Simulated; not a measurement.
# CuMo: one candidate structure, part 2 of 3

Where does CuMo go from the start given, NaTl (B32) type (Fd-3m, No. 227)?

DFT r2SCAN, scalar-relativistic, plane waves, PAW. Earlier steps stand in the parts before.

### 3 A loose first relaxation

Input file input.yaml:

```yaml
crystal:
  lattice:
    - [0.0, 3.0922204604, 3.0922204604]
    - [3.0922204604, 0.0, 3.0922204604]
    - [3.0922204604, 3.0922204604, 0.0]
  atoms:
    - { symbol: Cu, position: [0.5, 0.5, 0.5] }
    - { symbol: Cu, position: [0.75, 0.75, 0.75] }
    - { symbol: Mo, position: [0.0, 0.0, 0.0] }
    - { symbol: Mo, position: [0.25, 0.25, 0.25] }
basis:
  ecutwfc: 500
kpoints:
  mp_grid: { grid: [6, 6, 6] }
hamiltonian:
  xc: r2scan
scf:
  occupations: { method: gaussian, width: 0.1 }
  lower_state_search: "off"
output:
  forces: true
  stress: true
  eigenvalues: true
relax:
  adjacent_minimum: "off"
  f_tol: 0.04
  max_steps: 70
  cell: { stress_tol: 0.4 }
```

Run with:

```sh
dft run input.yaml --threads 1 --pin off --max-ram 2560MiB --backend cpu --events-out ev --progress --plain --runs-dir out
```

What it wrote:

```text
Warning: RAYON_NUM_THREADS=1 ignored (pool sized by the plan → 1); use --threads N
Engine: dft, x86_64-unknown-linux-gnu
Pseudopotentials: kind: paw
Pseudopotential: Cu, paw, valence charge 19, recommended cutoff 500 eV (meta_gga), Cu.paw
Pseudopotential: Mo, paw, valence charge 14, recommended cutoff 500 eV (meta_gga), Mo.paw
Functional definition: r2SCAN
  parameter k0 = 0.174
  parameter k1 = 0.065
  parameter a1 = 4.9479
  exchange = r2scan_x(k0 = k0, k1 = k1, a1 = a1)
  correlation = r2scan_c
Crystal: 4 atoms, lattice volume = 59.135 Å³
Basis set: ecut = 500 eV, 1459 PW (Γ), exchange–correlation on 128×128×128 points (64 copies of the dense FFT grid, shifted against one another)
Bands: 40, of which v1, the nominal top of the filled ones, is band 33 counted from 1 (32 counted from 0)
Symmetry: 48 space group operations
Space group: Fd-3m (ITA 227), of the structure as read, at distance tolerance 3.9e-5 Å
k-points: 16 of 216
Non-local potential: Cu, projectors of the file, l = 0: 3, l = 1: 2, l = 2: 3, l = 3: 1
Non-local potential: Mo, projectors of the file, l = 0: 3, l = 1: 2, l = 2: 2, l = 3: 1
PAW form: soft (Blöchl's): semilocal exchange-correlation on the pseudo side does not see the compensation charge
PAW frozen core: Cu, regenerated for the run's functional (the file was generated under x = pbe(κ = 0.804, μ = 0.2195149727645171), c = pbe(β = 0.06672455060314922))
PAW frozen core: Mo, regenerated for the run's functional (the file was generated under x = pbe(κ = 0.804, μ = 0.2195149727645171), c = pbe(β = 0.06672455060314922))
PAW one-centre angular grid: Cu, 590 points (default); XC on 160 Gauss nodes
PAW one-centre angular grid: Mo, 590 points (default); XC on 160 Gauss nodes
Initial density: superposition of atomic densities (neutral atoms: chi_scale 0, normalization atom), corrected by the library's trained network
Initial wavefunctions: pseudopotential atomic-orbital guess
Functional: x = r2scan, c = r2scan; τ floored in thin density (d = 2e-4 eV/Å³)
SCF iter   1: F=-23195.346015 eV  HF=-23195.862579 eV  |F-HF|=5.17e-1  |Δ(HF+E_count)|=         —  Δρ=3.54e-2  dr2=5.81e-1  dr2_τ=6.22e-2  ethr=1.77e-3  ⟨swp⟩=5.5  Hψ=2093  notcnv=0
preconditioner: auto → Kerker (q_TF=auto, 2.779 Å⁻¹)  [metal: Δε(μ)=0.071 eV  Ē_g=5.935 eV  σ=0.100 eV  W_gap=0.37  n_scr=14 (ndim 8)  ℏωp=28.2 eV  f_vac=0.000  D(μ)=2.70/eV (n_scr^D=14)]
SCF iter   2: F=-23195.443276 eV  HF=-23195.883080 eV  |F-HF|=4.40e-1  |Δ(HF+E_count)|=   2.05e-2  Δρ=2.98e-2  dr2=2.92e-1  dr2_τ=1.06e-2  ethr=8.81e-4  ⟨swp⟩=2.0  Hψ=1159  notcnv=0  defer=33
SCF iter   3: F=-23195.790639 eV  HF=-23195.817761 eV  |F-HF|=2.71e-2  |Δ(HF+E_count)|=   6.53e-2  Δρ=9.09e-3  dr2=4.10e-2  dr2_τ=4.80e-4  ethr=4.43e-4  ⟨swp⟩=2.0  Hψ=1001  notcnv=0  defer=33
SCF iter   4: F=-23195.815161 eV  HF=-23195.814509 eV  |F-HF|=6.52e-4  |Δ(HF+E_count)|=   3.25e-3  Δρ=2.62e-3  dr2=1.63e-3  dr2_τ=1.32e-4  ethr=6.21e-5  ⟨swp⟩=1.2  Hψ=839  notcnv=0  defer=33
SCF iter   5: F=-23195.815751 eV  HF=-23195.815637 eV  |F-HF|=1.14e-4  |Δ(HF+E_count)|=   1.13e-3  Δρ=1.08e-3  dr2=3.23e-4  dr2_τ=3.15e-5  ethr=2.47e-6  ⟨swp⟩=2.0  Hψ=942  notcnv=0  defer=33
SCF iter   6: F=-23195.815782 eV  HF=-23195.815802 eV  |F-HF|=2.02e-5  |Δ(HF+E_count)|=   1.65e-4  Δρ=3.34e-4  dr2=6.02e-5  dr2_τ=5.99e-7  ethr=4.89e-7  ⟨swp⟩=2.0  Hψ=963  notcnv=0  defer=33
SCF iter   7: F=-23195.815802 eV  HF=-23195.815819 eV  |F-HF|=1.74e-5  |Δ(HF+E_count)|=   1.73e-5  Δρ=1.98e-4  dr2=2.41e-5  dr2_τ=6.17e-7  ethr=9.12e-8  ⟨swp⟩=1.0  Hψ=607  notcnv=0  defer=33
SCF iter   8: F=-23195.815818 eV  HF=-23195.815819 eV  |F-HF|=2.23e-7  |Δ(HF+E_count)|=   7.49e-7  Δρ=2.09e-5  dr2=3.60e-7  dr2_τ=6.01e-9  ethr=3.66e-8  ⟨swp⟩=2.1  Hψ=706  notcnv=0  defer=33
SCF iter   9: F=-23195.815819 eV  HF=-23195.815819 eV  |F-HF|=6.51e-9  |Δ(HF+E_count)|=   9.64e-8  Δρ=4.68e-6  dr2=1.46e-8  dr2_τ=2.05e-10  ethr=1.52e-10  ⟨swp⟩=8.3  Hψ=2485  notcnv=0
SCF 1 converged in 9 iterations: F = -23195.815819 eV  dr2 = 1.46e-8
relax step   1: F+E_penalty+E_count = -23195.81581868 eV  Δ(F+E_penalty+E_count) = +0.000e0 eV  max|allowed force component| = 3.469e-17 eV/Å  Δτ_max = 0.0000 Å  P = -9.436 GPa  Ω = 59.135 Å³  (9 SCF iters, dr2 threshold 1.00e-7 eV, accepted)
Crystal: 4 atoms, lattice volume = 54.018 Å³
Basis set: ecut = 500 eV, 1363 PW (Γ), exchange–correlation on 128×128×128 points (64 copies of the dense FFT grid, shifted against one another)
Initial density: handed on by an earlier stage of this run
Initial wavefunctions: those handed on with the density
iter 1 solved again at ethr=7.33e-4 eV; its pass at ethr=3.10e-3 eV (dr2=4.84e-1 eV) is discarded
SCF iter   1: F=-23195.435544 eV  HF=-23195.334047 eV  |F-HF|=1.01e-1  |Δ(HF+E_count)|=         —  Δρ=3.58e-2  dr2=4.89e-1  dr2_τ=4.77e-1  ethr=7.33e-4  ⟨swp⟩=1.0  Hψ=2870  notcnv=0
preconditioner: auto → Kerker (q_TF=auto, 2.821 Å⁻¹)  [metal: Δε(μ)=0.088 eV  Ē_g=6.147 eV  σ=0.100 eV  W_gap=0.43  n_scr=14 (ndim 8)  ℏωp=29.5 eV  f_vac=0.000  D(μ)=2.53/eV (n_scr^D=14)]
SCF iter   2: F=-23195.477218 eV  HF=-23195.924290 eV  |F-HF|=4.47e-1  |Δ(HF+E_count)|=   5.90e-1  Δρ=3.18e-2  dr2=2.94e-1  dr2_τ=5.78e-3  ethr=7.33e-4  ⟨swp⟩=2.1  Hψ=1284  notcnv=0
SCF iter   3: F=-23195.849713 eV  HF=-23195.850826 eV  |F-HF|=1.11e-3  |Δ(HF+E_count)|=   7.35e-2  Δρ=3.68e-3  dr2=3.90e-3  dr2_τ=3.80e-4  ethr=4.46e-4  ⟨swp⟩=2.0  Hψ=1151  notcnv=0  defer=34
SCF iter   4: F=-23195.853363 eV  HF=-23195.852035 eV  |F-HF|=1.33e-3  |Δ(HF+E_count)|=   1.21e-3  Δρ=1.78e-3  dr2=6.75e-4  dr2_τ=9.56e-5  ethr=5.90e-6  ⟨swp⟩=2.0  Hψ=1221  notcnv=0  defer=34
SCF iter   5: F=-23195.852715 eV  HF=-23195.853735 eV  |F-HF|=1.02e-3  |Δ(HF+E_count)|=   1.70e-3  Δρ=2.63e-3  dr2=1.85e-3  dr2_τ=2.12e-5  ethr=1.02e-6  ⟨swp⟩=2.0  Hψ=1197  notcnv=0  defer=34
SCF iter   6: F=-23195.853803 eV  HF=-23195.853895 eV  |F-HF|=9.24e-5  |Δ(HF+E_count)|=   1.60e-4  Δρ=7.90e-4  dr2=1.63e-4  dr2_τ=5.70e-6  ethr=1.02e-6  ⟨swp⟩=2.0  Hψ=941  notcnv=0  defer=34
SCF iter   7: F=-23195.853897 eV  HF=-23195.853906 eV  |F-HF|=9.13e-6  |Δ(HF+E_count)|=   1.13e-5  Δρ=2.80e-4  dr2=2.15e-5  dr2_τ=6.36e-7  ethr=2.48e-7  ⟨swp⟩=2.2  Hψ=807  notcnv=0  defer=34
SCF iter   8: F=-23195.853908 eV  HF=-23195.853909 eV  |F-HF|=4.80e-7  |Δ(HF+E_count)|=   2.61e-6  Δρ=5.76e-5  dr2=1.24e-6  dr2_τ=6.06e-8  ethr=3.26e-8  ⟨swp⟩=2.1  Hψ=863  notcnv=0  defer=34
SCF iter   9: F=-23195.853909 eV  HF=-23195.853909 eV  |F-HF|=1.12e-7  |Δ(HF+E_count)|=   5.16e-8  Δρ=2.64e-5  dr2=2.05e-7  dr2_τ=1.86e-9  ethr=6.06e-10  ⟨swp⟩=8.1  Hψ=2608  notcnv=0
SCF 2 converged in 9 iterations: F = -23195.853909 eV  dr2 = 2.05e-7
relax step   2: F+E_penalty+E_count = -23195.85390877 eV  Δ(F+E_penalty+E_count) = -3.809e-2 eV  max|allowed force component| = 1.642e-16 eV/Å  Δτ_max = 0.0000 Å  P = +8.715 GPa  Ω = 54.018 Å³  energy of the carried Pulay correction = +2.657e-3 eV  (9 SCF iters, dr2 threshold 4.00e-7 eV, accepted)
Crystal: 4 atoms, lattice volume = 56.359 Å³
iter 1 solved again at ethr=2.01e-4 eV; its pass at ethr=3.10e-3 eV (dr2=1.33e-1 eV) is discarded
SCF iter   1: F=-23195.792797 eV  HF=-23195.777303 eV  |F-HF|=1.55e-2  |Δ(HF+E_count)|=         —  Δρ=1.84e-2  dr2=1.33e-1  dr2_τ=1.11e-1  ethr=2.01e-4  ⟨swp⟩=1.0  Hψ=2757  notcnv=0
preconditioner: auto → none  [insulator: Δε(μ)=0.110 eV  Ē_g=6.095 eV  σ=0.100 eV  W_gap=0.55  n_scr=14 (ndim 8)  ℏωp=28.8 eV  f_vac=0.000  D(μ)=2.20/eV (n_scr^D=14)  ε∞_Penn≈23.4]
SCF iter   2: F=-23195.006558 eV  HF=-23196.037845 eV  |F-HF|=1.03e0  |Δ(HF+E_count)|=   2.61e-1  Δρ=4.70e-2  dr2=9.41e-1  dr2_τ=7.85e-3  ethr=2.01e-4  ⟨swp⟩=2.1  Hψ=1345  notcnv=0  recentre
SCF iter   3: F=-23195.905256 eV  HF=-23195.908635 eV  |F-HF|=3.38e-3  |Δ(HF+E_count)|=   1.29e-1  Δρ=2.60e-3  dr2=4.63e-3  dr2_τ=5.39e-4  ethr=2.01e-4  ⟨swp⟩=2.0  Hψ=1189  notcnv=0  defer=34
SCF iter   4: F=-23195.908346 eV  HF=-23195.908160 eV  |F-HF|=1.86e-4  |Δ(HF+E_count)|=   4.75e-4  Δρ=1.11e-3  dr2=2.70e-4  dr2_τ=6.85e-5  ethr=7.01e-6  ⟨swp⟩=2.1  Hψ=915  notcnv=0  defer=34
SCF iter   5: F=-23195.908432 eV  HF=-23195.908470 eV  |F-HF|=3.79e-5  |Δ(HF+E_count)|=   3.10e-4  Δρ=5.97e-4  dr2=1.88e-4  dr2_τ=1.16e-5  ethr=4.09e-7  ⟨swp⟩=2.1  Hψ=1088  notcnv=0  defer=34
SCF iter   6: F=-23195.908522 eV  HF=-23195.908532 eV  |F-HF|=1.02e-5  |Δ(HF+E_count)|=   6.24e-5  Δρ=1.90e-4  dr2=1.94e-5  dr2_τ=3.47e-6  ethr=2.84e-7  ⟨swp⟩=2.0  Hψ=971  notcnv=0  defer=34
SCF iter   7: F=-23195.908527 eV  HF=-23195.908535 eV  |F-HF|=7.70e-6  |Δ(HF+E_count)|=   2.53e-6  Δρ=1.49e-4  dr2=1.14e-5  dr2_τ=4.08e-7  ethr=2.94e-8  ⟨swp⟩=1.1  Hψ=607  notcnv=0  defer=34
SCF iter   8: F=-23195.908531 eV  HF=-23195.908533 eV  |F-HF|=2.86e-6  |Δ(HF+E_count)|=   1.19e-6  Δρ=1.00e-4  dr2=4.09e-6  dr2_τ=1.16e-7  ethr=1.72e-8  ⟨swp⟩=1.8  Hψ=676  notcnv=0  defer=34
SCF iter   9: F=-23195.908533 eV  HF=-23195.908533 eV  |F-HF|=1.76e-7  |Δ(HF+E_count)|=   7.44e-7  Δρ=2.57e-5  dr2=2.47e-7  dr2_τ=5.14e-9  ethr=6.06e-10  ⟨swp⟩=7.1  Hψ=2614  notcnv=0
SCF 3 converged in 9 iterations: F = -23195.908533 eV  dr2 = 2.47e-7
relax step   3: F+E_penalty+E_count = -23195.90853257 eV  Δ(F+E_penalty+E_count) = -5.462e-2 eV  max|allowed force component| = 2.035e-16 eV/Å  Δτ_max = 0.0000 Å  P = -0.712 GPa  Ω = 56.359 Å³  energy of the carried Pulay correction = +1.412e-3 eV  (9 SCF iters, dr2 threshold 4.00e-7 eV, accepted)
Crystal: 4 atoms, lattice volume = 56.164 Å³
Basis set: ecut = 500 eV, 1411 PW (Γ), exchange–correlation on 128×128×128 points (64 copies of the dense FFT grid, shifted against one another)
iter 1 solved again at ethr=1.35e-6 eV; its pass at ethr=3.10e-3 eV (dr2=8.90e-4 eV) is discarded
SCF iter   1: F=-23195.908334 eV  HF=-23195.908204 eV  |F-HF|=1.30e-4  |Δ(HF+E_count)|=         —  Δρ=1.48e-3  dr2=8.55e-4  dr2_τ=7.18e-4  ethr=1.35e-6  ⟨swp⟩=2.3  Hψ=2498  notcnv=0
preconditioner: auto → none  [insulator: Δε(μ)=0.103 eV  Ē_g=6.031 eV  σ=0.100 eV  W_gap=0.52  n_scr=14 (ndim 8)  ℏωp=28.9 eV  f_vac=0.000  D(μ)=2.23/eV (n_scr^D=14)  ε∞_Penn≈23.9]
SCF iter   2: F=-23195.904083 eV  HF=-23195.909865 eV  |F-HF|=5.78e-3  |Δ(HF+E_count)|=   1.66e-3  Δρ=3.50e-3  dr2=5.20e-3  dr2_τ=4.58e-5  ethr=1.30e-6  ⟨swp⟩=2.0  Hψ=1233  notcnv=0  recentre
SCF iter   3: F=-23195.909065 eV  HF=-23195.909075 eV  |F-HF|=1.05e-5  |Δ(HF+E_count)|=   7.90e-4  Δρ=1.75e-4  dr2=1.76e-5  dr2_τ=2.50e-6  ethr=1.30e-6  ⟨swp⟩=2.0  Hψ=1155  notcnv=0
SCF iter   4: F=-23195.909072 eV  HF=-23195.909071 eV  |F-HF|=1.59e-6  |Δ(HF+E_count)|=   4.58e-6  Δρ=8.19e-5  dr2=1.23e-6  dr2_τ=3.93e-7  ethr=2.66e-8  ⟨swp⟩=2.2  Hψ=881  notcnv=0
SCF iter   5: F=-23195.909073 eV  HF=-23195.909072 eV  |F-HF|=3.17e-7  |Δ(HF+E_count)|=   1.79e-6  Δρ=3.65e-5  dr2=4.62e-7  dr2_τ=6.22e-8  ethr=6.06e-10  ⟨swp⟩=5.0  Hψ=2509  notcnv=0
SCF iter   6: F=-23195.909073 eV  HF=-23195.909073 eV  |F-HF|=1.34e-7  |Δ(HF+E_count)|=   5.22e-7  Δρ=2.58e-5  dr2=2.04e-7  dr2_τ=6.30e-9  ethr=6.06e-10  ⟨swp⟩=5.0  Hψ=2518  notcnv=0
SCF 4 converged in 6 iterations: F = -23195.909073 eV  dr2 = 2.04e-7
relax step   4: F+E_penalty+E_count = -23195.90907278 eV  Δ(F+E_penalty+E_count) = -5.402e-4 eV  max|allowed force component| = 2.082e-16 eV/Å  Δτ_max = 0.0000 Å  P = -0.006 GPa  Ω = 56.164 Å³  energy of the carried Pulay correction = +1.514e-3 eV  (6 SCF iters, dr2 threshold 4.00e-7 eV, accepted)
Initial wavefunctions: pseudopotential atomic-orbital guess (no wavefunctions were taken with the density)
iter 1 solved again at ethr=9.51e-8 eV; its pass at ethr=3.10e-3 eV (dr2=6.28e-5 eV) is discarded
SCF iter   1: F=-23195.907748 eV  HF=-23195.907746 eV  |F-HF|=1.42e-6  |Δ(HF+E_count)|=         —  Δρ=1.27e-4  dr2=1.12e-6  dr2_τ=1.12e-5  ethr=9.51e-8  ⟨swp⟩=3.0  Hψ=3874  notcnv=0
preconditioner: auto → none  [insulator: Δε(μ)=0.104 eV  Ē_g=6.037 eV  σ=0.100 eV  W_gap=0.52  n_scr=14 (ndim 8)  ℏωp=28.9 eV  f_vac=0.000  D(μ)=2.23/eV (n_scr^D=14)  ε∞_Penn≈23.9]
SCF iter   2: F=-23195.907746 eV  HF=-23195.907748 eV  |F-HF|=2.44e-6  |Δ(HF+E_count)|=   1.83e-6  Δρ=1.21e-4  dr2=4.19e-6  dr2_τ=3.39e-7  ethr=1.70e-9  ⟨swp⟩=2.0  Hψ=1169  notcnv=0
SCF iter   3: F=-23195.907730 eV  HF=-23195.907751 eV  |F-HF|=2.07e-5  |Δ(HF+E_count)|=   2.77e-6  Δρ=1.97e-4  dr2=1.79e-5  dr2_τ=3.80e-7  ethr=1.70e-9  ⟨swp⟩=2.2  Hψ=1176  notcnv=0  recentre
SCF iter   4: F=-23195.907748 eV  HF=-23195.907748 eV  |F-HF|=1.07e-8  |Δ(HF+E_count)|=   2.69e-6  Δρ=1.68e-5  dr2=4.01e-8  dr2_τ=2.01e-8  ethr=1.70e-9  ⟨swp⟩=2.0  Hψ=1172  notcnv=0
SCF iter   5: F=-23195.907748 eV  HF=-23195.907748 eV  |F-HF|=5.19e-9  |Δ(HF+E_count)|=   2.73e-8  Δρ=5.11e-6  dr2=1.87e-9  dr2_τ=2.84e-9  ethr=3.88e-12  ⟨swp⟩=2.9  Hψ=2545  notcnv=0
SCF iter   6: F=-23195.907748 eV  HF=-23195.907748 eV  |F-HF|=1.46e-11  |Δ(HF+E_count)|=   5.58e-9  Δρ=7.83e-7  dr2=1.66e-10  dr2_τ=9.85e-12  ethr=2.84e-12  ⟨swp⟩=4.0  Hψ=2119  notcnv=0
SCF 5 converged in 6 iterations: F = -23195.907748 eV  dr2 = 1.66e-10
relax step   5: F+E_penalty+E_count = -23195.90774825 eV  Δ(F+E_penalty+E_count) = +1.325e-3 eV  max|allowed force component| = 2.139e-16 eV/Å  Δτ_max = 0.0000 Å  P = -0.028 GPa  Ω = 56.164 Å³  stress off target by 2.84e-2 GPa  SCF on the basis re-selected at this cell (its energy is not comparable with the rows above)  (6 SCF iters)
basis re-selected at this cell: Δ(F+E_penalty+E_count) = +1.325e-3 eV, ΔP = -0.023 GPa vs the last step (what re-selecting the basis moved, of the pressure what is left beyond the Pulay correction that the steps carried, after the strain that the cell walked since its last selection, with what the two solves' SCF thresholds leave and, on support functions, any second-order correction that the steps lacked; it is no measure of the basis error at this ecutwfc). This SCF's stress stands 2.84e-2 GPa from its target on what of the cell is left free (relax.cell.stress_tol is 4.00e-1 GPa) and its largest allowed force component is 2.14e-16 eV/Å (relax.f_tol is 4.00e-2 eV/Å): within both
SCF converged after 6 iterations
Free energy (F): -23195.907748 eV
Harris-Foulkes:  -23195.907748 eV  (|F-HF|=1.46e-11)
Internal energy: -23195.896596 eV  (E = F + TS)
E sigma→0 (E₀):  -23195.902172 eV
Entropy (-TS):   -0.011152 eV (-2.788 meV/atom)
Fermi energy:    18.389940 eV
--- Per-component energies (eV) ---
  E_band       = -903.579855
  E_kinetic    = 1478.941797
  E_local      = -10405.123573  (includes V_loc(G=0)·N_el)
  E_nonlocal   = 1070.960676
  E_hartree    = 4460.691069
  E_xc         = -524.436296
  E_vxc        = -761.612482  (∫ρ·V_xc dr)
  E_paw        = -9784.897472  (= ΣΔE_a)
  E_vpaw       = -1260.084815  (= ΣTr[D̂ρ^β])
  E_aug_tail   = 0.000281  (compensation charges beyond the density's cutoff)
  E_vtau       = 51.957735  (kinetic-family band-sum trace: ∫τ·v_τ [+ j·A + Jᵃ·Aᵃ] dr)
  E_ewald      = -9490.988454
  E_core_change = -1.044623  (= ΣΔE_core)
  E_smearing   = -0.011152  (= −TS)
  E_closure    = 0.000000  (closes the sum)
  Σ components = -23195.907748   (vs F -23195.907748, Δ=0.00e0)
--- Forces (eV/Å), atoms counted from 1 ---
  atom   1  Cu    -0.00000000     0.00000000     0.00000000
  atom   2  Cu     0.00000000    -0.00000000    -0.00000000
  atom   3  Mo     0.00000000     0.00000000     0.00000000
  atom   4  Mo    -0.00000000    -0.00000000    -0.00000000
  max |Σ_I F_I| component: 1.62e-17 eV/Å
--- Stress (GPa, compression-positive) ---
       -0.028414       0.000000       0.000000
        0.000000      -0.028414       0.000000
        0.000000       0.000000      -0.028414
  P = ⅓ Tr σ = -0.0284 GPa (-0.284 kbar)
--- Band table (eV; the first three rows and the last of 16) ---
  k-point 0: bands = ["-98.3126", "-98.3066", "-54.1297", "-54.1297", "-54.1297", "-54.1077", "-54.1077", "-54.1077", "-44.1654", "-43.7949", "-17.7256", "-17.7256", "-17.7256", "-17.0275", "-17.0275", "-17.0275", "10.0051", "13.4902", "13.4902", "14.7752", "14.7752", "14.7752", "14.8526", "14.8526", "14.8526", "15.8904", "15.8904", "16.3234", "16.3234", "16.3234", "18.0289", "18.0289", "19.1239", "19.1239", "19.1239", "21.8092", "21.8092", "25.5105", "25.5105", "25.5105"]
  k-point 1: bands = ["-98.3123", "-98.3069", "-54.1301", "-54.1301", "-54.1292", "-54.1082", "-54.1073", "-54.1073", "-44.1473", "-43.8135", "-17.7475", "-17.7475", "-17.7243", "-17.0321", "-17.0048", "-17.0048", "10.4362", "13.6650", "13.6650", "14.4245", "14.6662", "14.6662", "14.9572", "14.9572", "14.9991", "15.8317", "15.8317", "16.2225", "16.2225", "16.5331", "18.0252", "18.1147", "18.1147", "19.0116", "19.0116", "21.7176", "21.7176", "24.8345", "25.9030", "25.9030"]
  k-point 2: bands = ["-98.3115", "-98.3076", "-54.1310", "-54.1310", "-54.1284", "-54.1092", "-54.1064", "-54.1064", "-44.1032", "-43.8584", "-17.7877", "-17.7877", "-17.7239", "-17.0387", "-16.9629", "-16.9629", "11.5822", "14.1330", "14.1330", "14.3336", "14.6035", "14.6615", "14.6615", "14.9605", "14.9605", "15.4632", "15.4632", "16.0028", "16.2800", "16.2800", "17.3249", "17.6242", "17.6242", "19.5179", "19.5179", "21.3821", "21.3821", "22.7925", "24.8599", "26.6852"]
  k-point 15: bands = ["-98.3096", "-98.3096", "-54.1334", "-54.1334", "-54.1188", "-54.1188", "-54.1042", "-54.1042", "-43.9813", "-43.9813", "-17.8899", "-17.8899", "-17.3815", "-17.3815", "-16.8610", "-16.8610", "12.9994", "12.9994", "14.0729", "14.0729", "14.7267", "14.7267", "15.0714", "15.0714", "15.4146", "15.4146", "15.8292", "15.8292", "16.7500", "16.7500", "17.8068", "17.8068", "18.1256", "18.1256", "20.3753", "20.3753", "21.1298", "21.1298", "21.4309", "21.4309"]
--- Relaxed structure (4 steps of the walk, 4 accepted, 1 SCFs on fresh bases) ---
  F+E_penalty+E_count = -23195.90774825 eV   max|allowed force component| = 2.139e-16 eV/Å   (the final SCF, on the basis selected at the relaxed cell)
  cell:  # Å, volume = 56.1641 Å³
    - [5.0754681751049445e-34, 3.0395520071852724, 3.0395520071852724]
    - [3.0395520071852724, 1.0827666177774599e-34, 3.0395520071852724]
    - [3.0395520071852724, 3.0395520071852724, -1.230054654816201e-34]
  atoms:
    - { symbol: Cu, position: [0.49999999999999994, 0.49999999999999994, 0.49999999999999994] }
    - { symbol: Cu, position: [0.75, 0.75, 0.75] }
    - { symbol: Mo, position: [4.6915049559796e-35, -6.082331403603631e-35, -8.255751158491328e-35] }
    - { symbol: Mo, position: [0.24999999999999997, 0.24999999999999997, 0.24999999999999997] }
```

Run time: 28 s. Hardware: 1 thread of Intel Xeon Platinum 8375C at 2.90GHz (Ice Lake), shared host; peak memory 0.56 GiB.

Step by step:

```
step  E - E(step 1) (eV/cell)  largest force component (eV/Å)  pressure (GPa)  volume (Å³)
   1                   0.0000                          0.0000           -9.44        59.13
   2                  -0.0381                          0.0000            8.71        54.02
   3                  -0.0927                          0.0000           -0.71        56.36
   4                  -0.0933                          0.0000           -0.01        56.16
   5                  -0.0919                          0.0000           -0.03        56.16
```

Step 1 is the start. Step 5 repeats the geometry before it on a plane-wave basis chosen anew for that cell, so its energy need not be comparable with the rows above.

Lengths and angles in the start's conventional setting:

|  | before | after | change |
| --- | --- | --- | --- |
| a (Å) | 6.184 | 6.079 | -1.7 % |
| b (Å) | 6.184 | 6.079 | -1.7 % |
| c (Å) | 6.184 | 6.079 | -1.7 % |
| volume (Å³/atom) | 14.78 | 14.04 | -5.0 % |
| shortest distance (Å) | 2.678 | 2.632 | -1.7 % |
| space group (0.01 Å) | Fd-3m | Fd-3m | same |

Forces and stress were held to the start's 48 operations: a distortion of lower symmetry was not tested.

(Part 2 of 3 ends here.)
